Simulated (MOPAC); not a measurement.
**C3H10Si (SMILES CC[SiH2]C): PM6-D3**

Aim: the vertical ionisation energy of C3H10Si at PM6-D3, from 2 runs. 

The results are computed with MOPAC 23.2.5.

3 further runs of the same task are left out: 1 that didn't finish, 2 set aside as unsound or not needed.

**1. The structure to begin with**

The species is C3H10Si (14 atoms), meant as a singlet with charge 0. As SMILES, `CC[SiH2]C`. The shape was relaxed beforehand at PM6-D3. This is one conformer, not always the lowest.

Bond lengths: C1–C2 1.526 Å, C2–Si3 1.876 Å, Si3–C4 1.860 Å, C1–H5 1.098 Å, C1–H6 1.098 Å, C1–H7 1.099 Å, C2–H8 1.114 Å, C2–H9 1.117 Å, Si3–H10 1.474 Å, Si3–H11 1.475 Å, C4–H12 1.100 Å, C4–H13 1.102 Å, C4–H14 1.101 Å. Some angles: C1–C2–Si3 114.7°, C2–Si3–C4 113.2°, C1–C2–H8 109.7°, C1–C2–H9 109.9°, Si3–C2–H8 109.3°, Si3–C2–H9 107.9°, C2–C1–H5 112.1°, C2–C1–H6 110.7°, C2–C1–H7 112.3°, C2–Si3–H10 109.7°.

**2. Vibrational wavenumbers at PM6-D3**

c3h10si.mop

```
PM6-D3 FORCE THERMO(298,398,100) AUX(PRECISION=6) T=10M THREADS=1


C     -1.090021 +1     1.462060 +1    -0.028872 +1
C     -0.309112 +1     0.652099 +1     1.001357 +1
Si     1.056148 +1    -0.417509 +1     0.287134 +1
C      0.444024 +1    -1.645268 +1    -0.968507 +1
H     -1.614323 +1     0.819723 +1    -0.749101 +1
H     -1.852285 +1     2.082207 +1     0.461633 +1
H     -0.443689 +1     2.142202 +1    -0.600170 +1
H     -1.009244 +1     0.012556 +1     1.585639 +1
H      0.150537 +1     1.337549 +1     1.753395 +1
H      2.088819 +1     0.438742 +1    -0.324017 +1
H      1.681745 +1    -1.136929 +1     1.413089 +1
H     -0.304521 +1    -2.333397 +1    -0.547860 +1
H      1.270605 +1    -2.261584 +1    -1.358556 +1
H     -0.026032 +1    -1.146654 +1    -1.830168 +1
```

Started as:

```
mopac c3h10si.mop
```

c3h10si.out:

```text
MOPAC v23.2.5
PM6-D3 CALCULATION RESULTS
[...]
           Empirical Formula: C3 H10 Si  =    14 atoms
      MOLECULAR POINT GROUP   :   C1
[...]
 DIPOLE           X         Y         Z       TOTAL
 POINT-CHG.     0.516     0.187     0.572     0.793
 HYBRID        -0.917    -0.310    -1.058     1.434
 SUM           -0.401    -0.122    -0.486     0.642
          GRADIENT NORM =   0.01626
[...]
          ZERO POINT ENERGY      67.548 KCAL/MOL
[...]
 FREQUENCY            58.85         C  1 -- C  2         +16.6% (836.3%)      0.0%
[...]
 FREQUENCY           107.29         C  4 -- H 13         +28.0% (464.2%)      0.2%
[...]
 FREQUENCY          2692.22         C  1 -- H  5         +51.8% ( 73.9%)     98.5%
[...]
 FREQUENCY          2710.54         C  2 -- H  8         +52.1% ( 71.4%)     97.7%
[...]
 FREQUENCY          2758.00         C  4 -- H 12         +36.1% ( 58.0%)     96.7%
[...]
 FREQUENCY          2779.11         C  1 -- H  5         +33.4% ( 55.7%)     95.8%
[...]
   TEMP. (K)   PARTITION FUNCTION   H.O.F.    ENTHALPY  HEAT CAPACITY ENTROPY
                                   KCAL/MOL   CAL/MOLE    CAL/K/MOL  CAL/K/MOL
 298.00  VIB.     0.7693D+02                  2880.6096    19.6301    18.2967
         ROT.     0.9392D+05                   888.2803     2.9808    25.7346
         INT.     0.7225D+07                  3768.8899    22.6109    44.0314
         TRA.     0.6179D+27                  1480.4672     4.9680    38.8262
         TOT.                      -30.996    5249.3571    27.5789    82.8575
 298.00  VIB.     0.7693D+02                  2880.6096    19.6301    18.2967
         ROT.     0.9392D+05                   888.2803     2.9808    25.7346
[...]
           FORCE CONSTANT IN CARTESIAN COORDINATES (Millidynes/A)
    ATOM   CHEMICAL       X               Y               Z
   NUMBER   SYMBOL  FORCE CONSTANT  FORCE CONSTANT  FORCE CONSTANT
      1       C        7.034117        6.091862        6.267442
      2       C        6.858081        5.575545        5.656492
      3      Si        4.891973        5.492915        5.232330
      4       C        5.667813        5.652942        5.720873
      5       H        1.259932        1.208324        2.919944
      6       H        1.190894        3.645134        0.535931
      7       H        1.263380        1.342631        2.775461
      8       H        1.086176        1.435900        2.631789
      9       H        1.076118        1.351821        2.689250
     10       H        0.421989        0.845106        1.975632
[...]
 * JOB ENDED NORMALLY *
[...]
```

Run time: 0.2 s. Hardware: 1 thread of Intel Xeon 6975P-C (Granite Rapids), shared host.

**3. The doublet cation: a single-point energy at PM6-D3**

input.mop

```
PM6-D3 CHARGE=1 UHF DOUBLET DISP 1SCF AUX(PRECISION=6) T=10M THREADS=1
C3H10Si

C -1.090021 1 1.462060 1 -0.028872 1
C -0.309112 1 0.652099 1 1.001357 1
Si 1.056148 1 -0.417509 1 0.287134 1
C 0.444024 1 -1.645268 1 -0.968507 1
H -1.614323 1 0.819723 1 -0.749101 1
H -1.852285 1 2.082207 1 0.461633 1
H -0.443689 1 2.142202 1 -0.600170 1
H -1.009244 1 0.012556 1 1.585639 1
H 0.150537 1 1.337549 1 1.753395 1
H 2.088819 1 0.438742 1 -0.324017 1
H 1.681745 1 -1.136929 1 1.413089 1
H -0.304521 1 -2.333397 1 -0.547860 1
H 1.270605 1 -2.261584 1 -1.358556 1
H -0.026032 1 -1.146654 1 -1.830168 1
```

Started as:

```
mopac input.mop
```

input.out, cut to the lines that bear on the results:

```text
MOPAC v23.2.5
PM6-D3 CALCULATION RESULTS
[...]
           Empirical Formula: C3 H10 Si  =    14 atoms
      MOLECULAR POINT GROUP   :   C1
[...]
     SCF FIELD WAS ACHIEVED
[...]
                              SUM =        189.07579 KCAL/MOL = FINAL HEAT OF FORMATION
          TOTAL ENERGY            =       -567.73799 EV
          ELECTRONIC ENERGY       =      -2202.59955 EV
          CORE-CORE REPULSION     =       1634.86157 EV
          COSMO AREA              =        129.90 SQUARE ANGSTROMS
          COSMO VOLUME            =        122.03 CUBIC ANGSTROMS
          IONIZATION POTENTIAL    =         15.236216 EV
          ALPHA SOMO LUMO (EV)    =        -15.401 -4.218
          BETA  SOMO LUMO (EV)    =        -15.236 -9.098
          NO. OF ALPHA ELECTRONS  =         13
          NO. OF BETA  ELECTRONS  =         12
          MOLECULAR WEIGHT        =         74.1975         POINT GROUP:  C1
[...]
                             CARTESIAN COORDINATES
   1    C       -1.090021000     1.462060000    -0.028872000
[...]
              NET ATOMIC CHARGES AND DIPOLE CONTRIBUTIONS
  ATOM NO.   TYPE          CHARGE      No. of ELECS.   s-Pop       p-Pop       d-Pop
    1          C          -0.440921        4.4409     1.09042     3.35050
    2          C          -0.298117        4.2981     1.14493     3.15318
    3         Si           0.716967        3.2830     1.15988     1.52474     0.59841
    4          C          -0.808586        4.8086     1.09057     3.71801
    5          H           0.202487        0.7975     0.79751
    6          H           0.243885        0.7561     0.75612
    7          H           0.205818        0.7942     0.79418
    8          H           0.233754        0.7662     0.76625
    9          H           0.237818        0.7622     0.76218
   10          H           0.017429        0.9826     0.98257
   11          H           0.021328        0.9787     0.97867
   12          H           0.214985        0.7850     0.78501
[...]
 DIPOLE           X         Y         Z       TOTAL
 POINT-CHG.    -0.169     1.937     1.983     2.777
 HYBRID        -1.532     0.016    -0.268     1.555
 SUM           -1.701     1.953     1.715     3.107
[...]
                    (S**2)  =    0.752847
[...]
 * JOB ENDED NORMALLY *
[...]
```

It took 0.04 s on 1 thread of Intel Xeon 6975P-C (Granite Rapids), shared host.

**4. Outcome**

At PM6-D3:

| quantity | value |
| --- | --- |
| run 2, PM6-D3: heat of formation | -31.0 kcal/mol |
| run 2, PM6-D3: lowest harmonic wavenumber | 59 cm⁻¹ |
| run 2, PM6-D3: highest harmonic wavenumber | 2779 cm⁻¹ |
| run 2, PM6-D3: zero-point energy | 282.6 kJ/mol |
| doublet cation: total energy | -20.86399 Eh |
| doublet cation: HOMO energy (over α and β) | -15.24 eV |
| doublet cation: LUMO energy (over α and β) | -9.10 eV |
| doublet cation: dispersion energy | -8.76 kJ/mol |
| doublet cation: heat of formation | 189.1 kcal/mol |
| doublet cation: ⟨S²⟩ | 0.753 |
| vertical ionisation energy (to the doublet cation) | 9.543 eV |

In words: The vertical ionisation energy comes to 9.54 eV (921 kJ/mol). All 36 modes (run 2, PM6-D3) are real, so the shape is a minimum at this level.
